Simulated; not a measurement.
# LiIn2: structure types compared

Which of 2 starting structures gives the lowest energy for LiIn2? Each is relaxed alike.

Method: DFT PBE, scalar-relativistic, plane waves, PAW.

## 1. The system as given

It takes space group P4/nmm (No. 129, tetragonal). The conventional cell has a = 4.092 Å, b = 4.092 Å, c = 8.588 Å, α = 90.00°, β = 90.00°, γ = 90.00°. Li (site symmetry 4mm) is surrounded by 9 In at 2.97 to 3.16 Å. Around In (site symmetry -4m2) lie 4 In at 2.89 Å and 4 Li at 3.16 Å. Around In (site symmetry 4mm) lie 5 Li at 2.97 to 3.09 Å.

Coordinates:

```
Li In
1.0
     4.09200    0.00000    0.00000
     0.00000    4.09200    0.00000
     0.00000    0.00000    8.58760
Li In
2 4
Direct
  0.50000 0.00000 0.28000
  0.00000 0.50000 0.72000
  0.00000 0.00000 0.00000
  0.50000 0.50000 0.00000
  0.50000 0.00000 0.64000
  0.00000 0.50000 0.36000
```

This is candidate A: ThAs2 type (P4/nmm, No. 129).

## 2. Probe: one point at the start (candidate A)

input.yaml reads:

```yaml
crystal:
  lattice:
    - [4.0920018951, 0.0, 0.0]
    - [0.0, 4.0920018951, 0.0]
    - [0.0, 0.0, 8.5875957539]
  atoms:
    - { symbol: Li, position: [0.5, 0.0, 0.28] }
    - { symbol: Li, position: [0.0, 0.5, 0.72] }
    - { symbol: In, position: [0.0, 0.0, 0.0] }
    - { symbol: In, position: [0.5, 0.5, 0.0] }
    - { symbol: In, position: [0.5, 0.0, 0.64] }
    - { symbol: In, position: [0.0, 0.5, 0.36] }
basis:
  ecutwfc: 420
kpoints:
  mp_grid: { grid: [4, 4, 2] }
hamiltonian:
  xc: pbe
scf:
  occupations: { method: gaussian, width: 0.1 }
  lower_state_search: "off"
output:
  forces: true
  stress: true
  eigenvalues: true
```

Run with:

```bash
> dft run input.yaml --threads 1 --pin off --max-ram 2560MiB --backend cpu --events-out ev --progress --plain --runs-dir out
```

The log of the run, shortened:

```text
Warning: RAYON_NUM_THREADS=1 ignored (pool sized by the plan → 1); use --threads N
[...]
Pseudopotentials: kind: paw
Pseudopotential: Li, paw, valence charge 3, recommended cutoff 420 eV (normal), Li.paw
Pseudopotential: In, paw, valence charge 13, recommended cutoff 420 eV (normal), In.paw
Functional definition: PBE
[...]
Crystal: 6 atoms, lattice volume = 143.795 Å³
Basis set: ecut = 420 eV, 2805 PW (Γ), exchange–correlation on 60×60×120 points (8 copies of the dense FFT grid, shifted against one another)
Bands: 35, of which v1, the nominal top of the filled ones, is band 29 counted from 1 (28 counted from 0)
Symmetry: 16 space group operations
Space group: P4/nmm (ITA 129), of the structure as read, at distance tolerance 5.2e-5 Å
[...]
SCF converged after 7 iterations
Free energy (F): -22801.068461 eV
[...]
E sigma→0 (E₀):  -22801.051209 eV
Entropy (-TS):   -0.034504 eV (-5.751 meV/atom)
Fermi energy:    7.581033 eV
[...]
--- Forces (eV/Å), atoms counted from 1 ---
  atom   1  Li     0.00000000     0.00000000    -0.15743204
  atom   2  Li     0.00000000     0.00000000     0.15743204
  atom   3  In    -0.00000000     0.00000000     0.00000000
  atom   4  In     0.00000000     0.00000000     0.00000000
  atom   5  In     0.00000000     0.00000000    -0.15107122
  atom   6  In     0.00000000     0.00000000     0.15107122
[...]
--- Stress (GPa, compression-positive) ---
        2.645919       0.000000       0.000000
        0.000000       2.645919       0.000000
        0.000000       0.000000      -2.818817
  P = ⅓ Tr σ = 0.8243 GPa (8.243 kbar)
--- Band table (eV; the first three rows and the last of 12) ---
[...]
```

Run time: 2.2 s. Hardware: 1 thread of Intel Xeon 6975P-C (Granite Rapids), shared host; peak memory 0.42 GiB.

From the probe: pressure 0.8 GPa, largest force 0.16 eV/Å, gap on this mesh none (metal). The gap decides the next run's mesh: 10×10×6 points.

## 3. The relaxation (candidate A)

Edit input.yaml of step 2 so:

```diff
@@ -15,3 +15,3 @@
 kpoints:
-  mp_grid: { grid: [4, 4, 2] }
+  mp_grid: { grid: [10, 10, 6] }
 hamiltonian:
@@ -20,3 +20,2 @@
   occupations: { method: gaussian, width: 0.1 }
-  lower_state_search: "off"
 output:
@@ -25 +24,6 @@
   eigenvalues: true
+relax:
+  adjacent_minimum: "off"
+  f_tol: 0.01
+  max_steps: 80
+  cell: { stress_tol: 0.05 }
```

Run with:

```bash
> dft run input.yaml --threads 1 --pin off --max-ram 2560MiB --backend cpu --events-out ev --progress --plain --runs-dir out
```

The log of the run:

```text
Warning: RAYON_NUM_THREADS=1 ignored (pool sized by the plan → 1); use --threads N
Engine: dft, x86_64-unknown-linux-gnu
[... 4 set-up lines as earlier in the session ...]
  parameter kappa = 0.804
  parameter beta = 0.06672455060314922
  exchange = pbe_x(kappa = kappa, mu = beta*pi^2/3)
  correlation = pbe_c(beta = beta)
Crystal: 6 atoms, lattice volume = 143.795 Å³
Basis set: ecut = 420 eV, 2805 PW (Γ), exchange–correlation on 60×60×120 points (8 copies of the dense FFT grid, shifted against one another)
Bands: 35, of which v1, the nominal top of the filled ones, is band 29 counted from 1 (28 counted from 0)
[... 2 set-up lines as earlier in the session ...]
k-points: 84 of 600
Non-local potential: Li, projectors of the file, l = 0: 3, l = 1: 2, l = 2: 1
Non-local potential: In, projectors of the file, l = 0: 2, l = 1: 2, l = 2: 2, l = 3: 2
PAW form: soft (Blöchl's): semilocal exchange-correlation on the pseudo side does not see the compensation charge
PAW one-centre angular grid: Li, 110 points (default); XC on 64 Gauss nodes
PAW one-centre angular grid: In, 590 points (default); XC on 64 Gauss nodes
Initial density: superposition of atomic densities (neutral atoms: chi_scale 0, normalization atom), corrected by the library's trained network
Initial wavefunctions: pseudopotential atomic-orbital guess
Functional: x = pbe(κ = 0.804, μ = 0.2195149727645171), c = pbe(β = 0.06672455060314922)
SCF iter   1: F=—  HF=-22801.122160 eV  |F-HF|=—  |Δ(HF+E_count)|=         —  Δρ=1.93e-3  dr2=7.04e-2  ethr=1.77e-3  ⟨swp⟩=7.9  Hψ=14360  notcnv=0
preconditioner: auto → Kerker (q_TF=auto, 2.345 Å⁻¹)  [metal: Δε(μ)=0.010 eV  Ē_g=13.934 eV  σ=0.100 eV  W_gap=0.06  n_scr=38 (ndim 8)  ℏωp=22.8 eV  f_vac=0.000  D(μ)=3.43/eV (n_scr^D=16)]
SCF iter   2: F=—  HF=-22801.116364 eV  |F-HF|=—  |Δ(HF+E_count)|=   5.80e-3  Δρ=1.19e-3  dr2=2.82e-2  ethr=1.21e-4  ⟨swp⟩=1.0  Hψ=3612  notcnv=0  defer=1
SCF iter   3: F=—  HF=-22801.113363 eV  |F-HF|=—  |Δ(HF+E_count)|=   3.00e-3  Δρ=3.77e-4  dr2=3.32e-4  ethr=4.87e-5  ⟨swp⟩=2.0  Hψ=3010  notcnv=0  defer=1
SCF iter   4: F=—  HF=-22801.113307 eV  |F-HF|=—  |Δ(HF+E_count)|=   5.62e-5  Δρ=1.54e-4  dr2=5.45e-5  ethr=5.72e-7  ⟨swp⟩=2.2  Hψ=4976  notcnv=0  defer=1
SCF iter   5: F=—  HF=-22801.113312 eV  |F-HF|=—  |Δ(HF+E_count)|=   4.97e-6  Δρ=6.14e-5  dr2=5.57e-6  ethr=9.39e-8  ⟨swp⟩=2.0  Hψ=5109  notcnv=0  defer=1
SCF iter   6: F=—  HF=-22801.113310 eV  |F-HF|=—  |Δ(HF+E_count)|=   1.89e-6  Δρ=7.09e-6  dr2=1.18e-7  ethr=9.60e-9  ⟨swp⟩=2.0  Hψ=5057  notcnv=0  defer=1
SCF iter   7: F=-22801.113310 eV  HF=-22801.113310 eV  |F-HF|=5.34e-9  |Δ(HF+E_count)|=   1.40e-8  Δρ=2.77e-6  dr2=1.43e-8  ethr=1.72e-10  ⟨swp⟩=8.1  Hψ=11638  notcnv=0
SCF 1 converged in 7 iterations: F = -22801.113310 eV  dr2 = 1.43e-8
relax step   1: F+E_penalty+E_count = -22801.11331021 eV  Δ(F+E_penalty+E_count) = +0.000e0 eV  max|allowed force component| = 1.766e-1 eV/Å  Δτ_max = 0.0000 Å  P = +0.618 GPa  Ω = 143.795 Å³  (7 SCF iters, dr2 threshold 1.00e-7 eV, accepted)
Crystal: 6 atoms, lattice volume = 145.105 Å³
Basis set: ecut = 420 eV, 2807 PW (Γ), exchange–correlation on 60×60×120 points (8 copies of the dense FFT grid, shifted against one another)
Initial density: handed on by an earlier stage of this run
Initial wavefunctions: those handed on with the density
iter 1 solved again at ethr=2.67e-4 eV; its pass at ethr=3.10e-3 eV (dr2=1.55e-1 eV) is discarded
SCF iter   1: F=—  HF=-22801.380734 eV  |F-HF|=—  |Δ(HF+E_count)|=         —  Δρ=3.55e-3  dr2=1.55e-1  ethr=2.67e-4  ⟨swp⟩=1.0  Hψ=18253  notcnv=0
preconditioner: auto → Kerker (q_TF=auto, 2.342 Å⁻¹)  [metal: Δε(μ)=0.039 eV  Ē_g=13.903 eV  σ=0.100 eV  W_gap=0.22  n_scr=38 (ndim 8)  ℏωp=22.7 eV  f_vac=0.000  D(μ)=1.91/eV (n_scr^D=8)]
SCF iter   2: F=—  HF=-22801.369296 eV  |F-HF|=—  |Δ(HF+E_count)|=   1.14e-2  Δρ=2.45e-3  dr2=8.18e-2  ethr=2.67e-4  ⟨swp⟩=1.0  Hψ=2940  notcnv=0
SCF iter   3: F=—  HF=-22801.356825 eV  |F-HF|=—  |Δ(HF+E_count)|=   1.25e-2  Δρ=5.18e-4  dr2=3.07e-3  ethr=1.41e-4  ⟨swp⟩=1.9  Hψ=3098  notcnv=0
SCF iter   4: F=—  HF=-22801.356444 eV  |F-HF|=—  |Δ(HF+E_count)|=   3.81e-4  Δρ=1.64e-4  dr2=5.89e-5  ethr=5.29e-6  ⟨swp⟩=2.0  Hψ=3183  notcnv=0
SCF iter   5: F=—  HF=-22801.356460 eV  |F-HF|=—  |Δ(HF+E_count)|=   1.59e-5  Δρ=4.82e-5  dr2=7.14e-6  ethr=1.02e-7  ⟨swp⟩=2.0  Hψ=5355  notcnv=0
SCF iter   6: F=-22801.356459 eV  HF=-22801.356459 eV  |F-HF|=8.35e-8  |Δ(HF+E_count)|=   3.56e-7  Δρ=1.18e-5  dr2=3.14e-7  ethr=1.03e-9  ⟨swp⟩=5.9  Hψ=14082  notcnv=0
SCF 2 converged in 6 iterations: F = -22801.356459 eV  dr2 = 3.14e-7
relax step   2: F+E_penalty+E_count = -22801.35645916 eV  Δ(F+E_penalty+E_count) = -2.431e-1 eV  max|allowed force component| = 9.489e-2 eV/Å  Δτ_max = 0.0976 Å  P = -0.551 GPa  Ω = 145.105 Å³  energy of the carried Pulay correction = -2.519e-4 eV  (6 SCF iters, dr2 threshold 6.00e-7 eV, accepted)
Crystal: 6 atoms, lattice volume = 140.165 Å³
Basis set: ecut = 420 eV, 2737 PW (Γ), exchange–correlation on 60×60×120 points (8 copies of the dense FFT grid, shifted against one another)
iter 1 solved again at ethr=2.22e-5 eV; its pass at ethr=3.10e-3 eV (dr2=1.29e-2 eV) is discarded
SCF iter   1: F=—  HF=-22801.467637 eV  |F-HF|=—  |Δ(HF+E_count)|=         —  Δρ=2.76e-3  dr2=1.31e-2  ethr=2.22e-5  ⟨swp⟩=2.0  Hψ=18563  notcnv=0
preconditioner: auto → Kerker (q_TF=auto, 2.355 Å⁻¹)  [metal: Δε(μ)=0.011 eV  Ē_g=13.953 eV  σ=0.100 eV  W_gap=0.06  n_scr=36 (ndim 8)  ℏωp=23.0 eV  f_vac=0.000  D(μ)=2.40/eV (n_scr^D=16)]
SCF iter   2: F=—  HF=-22801.466401 eV  |F-HF|=—  |Δ(HF+E_count)|=   1.24e-3  Δρ=1.75e-3  dr2=6.58e-3  ethr=2.22e-5  ⟨swp⟩=1.0  Hψ=2940  notcnv=0
SCF iter   3: F=—  HF=-22801.465562 eV  |F-HF|=—  |Δ(HF+E_count)|=   8.39e-4  Δρ=2.81e-4  dr2=2.82e-4  ethr=1.13e-5  ⟨swp⟩=1.9  Hψ=3141  notcnv=0
SCF iter   4: F=—  HF=-22801.465541 eV  |F-HF|=—  |Δ(HF+E_count)|=   2.18e-5  Δρ=1.15e-4  dr2=5.19e-5  ethr=4.86e-7  ⟨swp⟩=2.5  Hψ=4364  notcnv=0
SCF iter   5: F=—  HF=-22801.465533 eV  |F-HF|=—  |Δ(HF+E_count)|=   7.60e-6  Δρ=2.74e-5  dr2=1.33e-6  ethr=8.95e-8  ⟨swp⟩=2.1  Hψ=3471  notcnv=0
SCF iter   6: F=-22801.465533 eV  HF=-22801.465533 eV  |F-HF|=2.31e-8  |Δ(HF+E_count)|=   1.19e-7  Δρ=8.83e-6  dr2=1.77e-7  ethr=1.03e-9  ⟨swp⟩=6.8  Hψ=13543  notcnv=0
SCF 3 converged in 6 iterations: F = -22801.465533 eV  dr2 = 1.77e-7
relax step   3: F+E_penalty+E_count = -22801.46553302 eV  Δ(F+E_penalty+E_count) = -1.091e-1 eV  max|allowed force component| = 1.025e-1 eV/Å  Δτ_max = 0.0626 Å  P = +0.340 GPa  Ω = 140.165 Å³  energy of the carried Pulay correction = +7.182e-4 eV  (6 SCF iters, dr2 threshold 6.00e-7 eV, accepted)
[... 11 lines left out ...]
relax step   4: F+E_penalty+E_count = -22801.61349844 eV  Δ(F+E_penalty+E_count) = -1.480e-1 eV  max|allowed force component| = 5.349e-2 eV/Å  Δτ_max = 0.1824 Å  P = +0.438 GPa  Ω = 140.369 Å³  energy of the carried Pulay correction = +6.769e-4 eV  (6 SCF iters, dr2 threshold 6.00e-7 eV, accepted)
[... 12 lines left out ...]
relax step   5: F+E_penalty+E_count = -22801.57809606 eV  Δ(F+E_penalty+E_count) = +3.540e-2 eV  max|allowed force component| = 2.361e-1 eV/Å  Δτ_max = 0.1863 Å  P = +0.731 GPa  Ω = 142.596 Å³  energy of the carried Pulay correction = +2.339e-4 eV  (7 SCF iters, dr2 threshold 6.00e-7 eV, rejected (line search))
[... 15 lines left out ...]
relax step   6: F+E_penalty+E_count = -22801.62462081 eV  Δ(F+E_penalty+E_count) = -1.112e-2 eV  max|allowed force component| = 4.694e-2 eV/Å  Δτ_max = 0.0588 Å  P = -0.195 GPa  Ω = 143.947 Å³  energy of the carried Pulay correction = -2.952e-5 eV  (10 SCF iters, accepted)
[... 9 lines left out ...]
relax step   7: F+E_penalty+E_count = -22801.62612160 eV  Δ(F+E_penalty+E_count) = -1.501e-3 eV  max|allowed force component| = 2.131e-2 eV/Å  Δτ_max = 0.0152 Å  P = -0.013 GPa  Ω = 143.438 Å³  energy of the carried Pulay correction = +6.925e-5 eV  (5 SCF iters, dr2 threshold 2.15e-7 eV, accepted)
[... 10 lines left out ...]
relax step   8: F+E_penalty+E_count = -22801.62639155 eV  Δ(F+E_penalty+E_count) = -2.700e-4 eV  max|allowed force component| = 1.589e-3 eV/Å  Δτ_max = 0.0078 Å  P = +0.001 GPa  Ω = 143.198 Å³  energy of the carried Pulay correction = +1.159e-4 eV  (5 SCF iters, dr2 threshold 2.84e-8 eV, accepted)
Basis set: ecut = 420 eV, 2809 PW (Γ), exchange–correlation on 60×60×100 points (8 copies of the dense FFT grid, shifted against one another)
Initial wavefunctions: pseudopotential atomic-orbital guess (no wavefunctions were taken with the density)
iter 1 solved again at ethr=6.30e-7 eV; its pass at ethr=3.10e-3 eV (dr2=3.65e-4 eV) is discarded
SCF iter   1: F=—  HF=-22801.626428 eV  |F-HF|=—  |Δ(HF+E_count)|=         —  Δρ=2.29e-4  dr2=4.16e-6  ethr=6.30e-7  ⟨swp⟩=2.4  Hψ=18715  notcnv=0
preconditioner: auto → Kerker (q_TF=auto, 2.347 Å⁻¹)  [metal: Δε(μ)=0.022 eV  Ē_g=13.999 eV  σ=0.100 eV  W_gap=0.12  n_scr=36 (ndim 8)  ℏωp=22.8 eV  f_vac=0.000  D(μ)=2.10/eV (n_scr^D=6)]
SCF iter   2: F=—  HF=-22801.626775 eV  |F-HF|=—  |Δ(HF+E_count)|=   3.47e-4  Δρ=1.18e-4  dr2=1.14e-6  ethr=7.17e-9  ⟨swp⟩=2.0  Hψ=5383  notcnv=0
SCF iter   3: F=—  HF=-22801.626913 eV  |F-HF|=—  |Δ(HF+E_count)|=   1.38e-4  Δρ=3.35e-6  dr2=1.25e-8  ethr=1.96e-9  ⟨swp⟩=2.0  Hψ=5391  notcnv=0
SCF iter   4: F=—  HF=-22801.626913 eV  |F-HF|=—  |Δ(HF+E_count)|=   3.23e-9  Δρ=1.49e-6  dr2=4.65e-9  ethr=2.15e-11  ⟨swp⟩=3.0  Hψ=5461  notcnv=0
SCF iter   5: F=—  HF=-22801.626913 eV  |F-HF|=—  |Δ(HF+E_count)|=   2.82e-9  Δρ=4.11e-7  dr2=6.49e-10  ethr=8.01e-12  ⟨swp⟩=2.0  Hψ=3520  notcnv=0
SCF iter   6: F=—  HF=-22801.626913 eV  |F-HF|=—  |Δ(HF+E_count)|=  2.18e-11  Δρ=1.29e-7  dr2=7.15e-11  ethr=1.12e-12  ⟨swp⟩=2.0  Hψ=3262  notcnv=0
SCF iter   7: F=-22801.626913 eV  HF=-22801.626913 eV  |F-HF|=1.09e-11  |Δ(HF+E_count)|=  1.46e-11  Δρ=4.67e-8  dr2=9.99e-12  ethr=1.00e-12  ⟨swp⟩=4.1  Hψ=8835  notcnv=0
SCF 9 converged in 7 iterations: F = -22801.626913 eV  dr2 = 9.99e-12
relax step   9: F+E_penalty+E_count = -22801.62691324 eV  Δ(F+E_penalty+E_count) = -5.217e-4 eV  max|allowed force component| = 1.595e-3 eV/Å  Δτ_max = 0.0000 Å  P = -0.003 GPa  Ω = 143.198 Å³  stress off target by 1.41e-2 GPa  SCF on the basis re-selected at this cell (its energy is not comparable with the rows above)  (7 SCF iters)
basis re-selected at this cell: Δ(F+E_penalty+E_count) = -5.217e-4 eV, ΔP = -0.004 GPa vs the last step (what re-selecting the basis moved, of the pressure what is left beyond the Pulay correction that the steps carried, after the strain that the cell walked since its last selection, with what the two solves' SCF thresholds leave and, on support functions, any second-order correction that the steps lacked; it is no measure of the basis error at this ecutwfc). The dense FFT grid was sized anew with the basis: this SCF ran on 30×30×50 points, the steps before it on 30×30×60, so part of this shift can come from that change (see relax.cell in the input reference). This SCF's stress stands 1.41e-2 GPa from its target on what of the cell is left free (relax.cell.stress_tol is 5.00e-2 GPa) and its largest allowed force component is 1.59e-3 eV/Å (relax.f_tol is 1.00e-2 eV/Å): within both
SCF converged after 7 iterations
Free energy (F): -22801.626913 eV
Harris-Foulkes:  -22801.626913 eV  (|F-HF|=1.09e-11)
Internal energy: -22801.616424 eV  (E = F + TS)
E sigma→0 (E₀):  -22801.621669 eV
Entropy (-TS):   -0.010489 eV (-1.748 meV/atom)
Fermi energy:    7.751827 eV
--- Per-component energies (eV) ---
  E_band       = -367.782299
  E_kinetic    = 1009.812498
  E_local      = -5376.399406  (includes V_loc(G=0)·N_el)
  E_nonlocal   = 1397.088300
  E_hartree    = 2126.430556
  E_xc         = -884.334666
  E_vxc        = -426.401269  (∫ρ·V_xc dr)
  E_paw        = -16652.539846  (= ΣΔE_a)
  E_vpaw       = -1224.743812  (= ΣTr[D̂ρ^β])
  E_aug_tail   = 0.000129  (compensation charges beyond the density's cutoff)
  E_ewald      = -4421.673988
  E_smearing   = -0.010489  (= −TS)
  E_closure    = -0.000000  (closes the sum)
  Σ components = -22801.626913   (vs F -22801.626913, Δ=0.00e0)
--- Forces (eV/Å), atoms counted from 1 ---
  atom   1  Li     0.00000000     0.00000000     0.00159458
  atom   2  Li     0.00000000     0.00000000    -0.00159458
  atom   3  In     0.00000000     0.00000000    -0.00000000
  atom   4  In     0.00000000     0.00000000    -0.00000000
  atom   5  In     0.00000000     0.00000000    -0.00152186
  atom   6  In     0.00000000     0.00000000     0.00152186
  max |Σ_I F_I| component: 6.94e-18 eV/Å
--- Stress (GPa, compression-positive) ---
        0.002793       0.000000       0.000000
        0.000000       0.002793       0.000000
        0.000000       0.000000      -0.014097
  P = ⅓ Tr σ = -0.0028 GPa (-0.028 kbar)
--- Band table (eV; the first three rows and the last of 84) ---
  k-point 0: bands = ["-39.0425", "-39.0424", "-7.1711", "-7.0631", "-6.9793", "-6.9793", "-6.9517", "-6.8122", "-6.8110", "-6.8110", "-6.7189", "-6.7102", "-6.6956", "-6.6931", "-6.6848", "-6.5879", "-6.5879", "-6.5878", "-6.5655", "-6.5655", "-6.5439", "-6.4094", "-1.1268", "2.2056", "2.6114", "6.5684", "6.5684", "6.8314", "8.6108", "10.1798", "10.1798", "10.3814", "10.4064", "10.4064", "10.4909"]
  k-point 1: bands = ["-39.0425", "-39.0424", "-7.1710", "-7.0627", "-6.9813", "-6.9813", "-6.9530", "-6.8089", "-6.8060", "-6.8060", "-6.7234", "-6.7130", "-6.7007", "-6.6904", "-6.6787", "-6.5891", "-6.5891", "-6.5883", "-6.5676", "-6.5676", "-6.5422", "-6.4094", "-1.0930", "1.6320", "3.3693", "6.6261", "6.6261", "6.8378", "8.1136", "9.4516", "9.4516", "10.0271", "10.7074", "10.7676", "11.2518"]
  k-point 2: bands = ["-39.0425", "-39.0424", "-7.1707", "-7.0617", "-6.9850", "-6.9850", "-6.9556", "-6.8011", "-6.7960", "-6.7960", "-6.7335", "-6.7173", "-6.7060", "-6.6864", "-6.6713", "-6.5921", "-6.5921", "-6.5891", "-6.5711", "-6.5711", "-6.5391", "-6.4094", "-1.0170", "1.1279", "4.4392", "6.7628", "6.7628", "6.8509", "6.9891", "8.8364", "8.8364", "9.9447", "10.5052", "10.6824", "12.1714"]
  k-point 83: bands = ["-39.0423", "-39.0423", "-6.9981", "-6.9981", "-6.9550", "-6.9550", "-6.8357", "-6.8357", "-6.7662", "-6.7662", "-6.7533", "-6.7533", "-6.7097", "-6.7097", "-6.6827", "-6.6827", "-6.6608", "-6.6608", "-6.5801", "-6.5801", "-6.5162", "-6.5162", "2.8258", "2.8258", "2.8552", "2.8552", "5.2787", "5.2787", "5.4461", "5.4461", "9.8726", "9.8726", "10.2434", "10.2434", "11.0867"]
--- Relaxed structure (8 steps of the walk, 7 accepted, 1 SCFs on fresh bases) ---
  F+E_penalty+E_count = -22801.62691324 eV   max|allowed force component| = 1.595e-3 eV/Å   (the final SCF, on the basis selected at the relaxed cell)
  cell:  # Å, volume = 143.1983 Å³
    - [4.436628986861678, 3.158987142184437e-33, 0.0]
    - [3.158987142184437e-33, 4.436628986861678, 0.0]
    - [0.0, 0.0, 7.274979180303126]
  atoms:
    - { symbol: Li, position: [0.5, 1.3015079681421756e-35, 0.2835091626706693] }
    - { symbol: Li, position: [3.952784647212248e-35, 0.5, 0.7164908373293304] }
    - { symbol: In, position: [-4.0630949164367686e-35, -1.194261873062768e-35, -5.606720436021301e-36] }
    - { symbol: In, position: [0.5, 0.5, -5.046048392419171e-35] }
    - { symbol: In, position: [0.5, 1.1107631276080776e-36, 0.6743337108730009] }
    - { symbol: In, position: [1.286953140952815e-36, 0.5, 0.32566628912699896] }
```

It took 2.2 min on 1 thread of Intel Xeon 6975P-C (Granite Rapids), shared host; peak memory 0.65 GiB.

Relaxation path:

```csv
step,E - E(step 1) (eV/cell),largest force component (eV/Å),pressure (GPa),volume (Å³)
1,0.0000,0.1766,0.62,143.79
2,-0.2431,0.0949,-0.55,145.11
3,-0.3522,0.1025,0.34,140.16
4,-0.5002,0.0535,0.44,140.37
5,-0.4648,0.2361,0.73,142.60
6,-0.5113,0.0469,-0.20,143.95
7,-0.5128,0.0213,-0.01,143.44
8,-0.5131,0.0016,0.00,143.20
9,-0.5136,0.0016,0.00,143.20
```

Step 1 is the start. Step 9 repeats the geometry before it on a plane-wave basis chosen anew for that cell, so its energy need not be comparable with the rows above. Step 5 was tried and not accepted.

|  | before | after | change |
| --- | --- | --- | --- |
| a (Å) | 4.092 | 4.437 | +8.4 % |
| b (Å) | 4.092 | 4.437 | +8.4 % |
| c (Å) | 8.588 | 7.275 | -15.3 % |
| volume (Å³/atom) | 23.97 | 23.87 | -0.4 % |
| shortest distance (Å) | 2.893 | 2.843 | -1.7 % |
| space group (0.01 Å) | P4/nmm | P4/nmm | same |

Forces and stress were held to the start's 16 operations: a distortion of lower symmetry was not tested.

## 4. Variant: mp_grid.shift [0.5, 0.5, 0.5], xc pbesol, eigensolver.kind davidson, ecutwfc left out

input.yaml reads:

```yaml
crystal:
  lattice:
    - [4.4366289869, 0.0, 0.0]
    - [0.0, 4.4366289869, 0.0]
    - [0.0, 0.0, 7.2749791803]
  atoms:
    - { symbol: Li, position: [0.5, 0.0, 0.2835091627] }
    - { symbol: Li, position: [0.0, 0.5, 0.7164908373] }
    - { symbol: In, position: [0.0, 0.0, 0.0] }
    - { symbol: In, position: [0.5, 0.5, 0.0] }
    - { symbol: In, position: [0.5, 0.0, 0.6743337109] }
    - { symbol: In, position: [0.0, 0.5, 0.3256662891] }
kpoints:
  mp_grid: { grid: [10, 10, 6], shift: [0.5, 0.5, 0.5] }
hamiltonian:
  xc: pbesol
scf:
  occupations: { method: gaussian, width: 0.1 }
  eigensolver: { kind: davidson }
output:
  forces: true
  eigenvalues: true
  stress: true
```

Run with:

```bash
> dft run input.yaml --threads 1 --pin off --max-ram 2560MiB --backend cpu --events-out ev --progress --plain --runs-dir out
```

The log of the run, shortened:

```text
Warning: RAYON_NUM_THREADS=1 ignored (pool sized by the plan → 1); use --threads N
[...]
[... 3 set-up lines as earlier in the session ...]
Functional definition: PBEsol
[...]
Crystal: 6 atoms, lattice volume = 143.198 Å³
[...]
  atom   3  In     0.00000000     0.00000000    -0.00000000
  atom   4  In    -0.00000000     0.00000000    -0.00000000
  atom   5  In    -0.00000000     0.00000000     0.23893751
  atom   6  In     0.00000000     0.00000000    -0.23893751
[...]
--- Stress (GPa, compression-positive) ---
       -1.767582       0.000000      -0.000000
        0.000000      -1.767582      -0.000000
       -0.000000      -0.000000      -2.362615
  P = ⅓ Tr σ = -1.9659 GPa (-19.659 kbar)
--- Band table (eV; the first three rows and the last of 45) ---
[...]
```

Run time: 9.2 s. Hardware: 1 thread of Intel Xeon 6975P-C (Granite Rapids), shared host; peak memory 0.48 GiB.

| run | ending | energy change | pressure (GPa) | gap (eV) | force (eV/Å) | cycles | time |
| --- | --- | --- | --- | --- | --- | --- | --- |
| step 3 | converged | - | 0.0 | 0.00 | 0.00 | - | 2.2 min |
| variant | converged | not comparable | -2.0 | 0.00 | 0.24 | 6 | 9.2 s |

After a change of functional the difference of the totals has no physical meaning; the pressure goes from 0.0 to -2.0 GPa and the largest force goes from 0.00 to 0.24 eV/Å. The k-point mesh changed too.

[end of part 1 of 2]
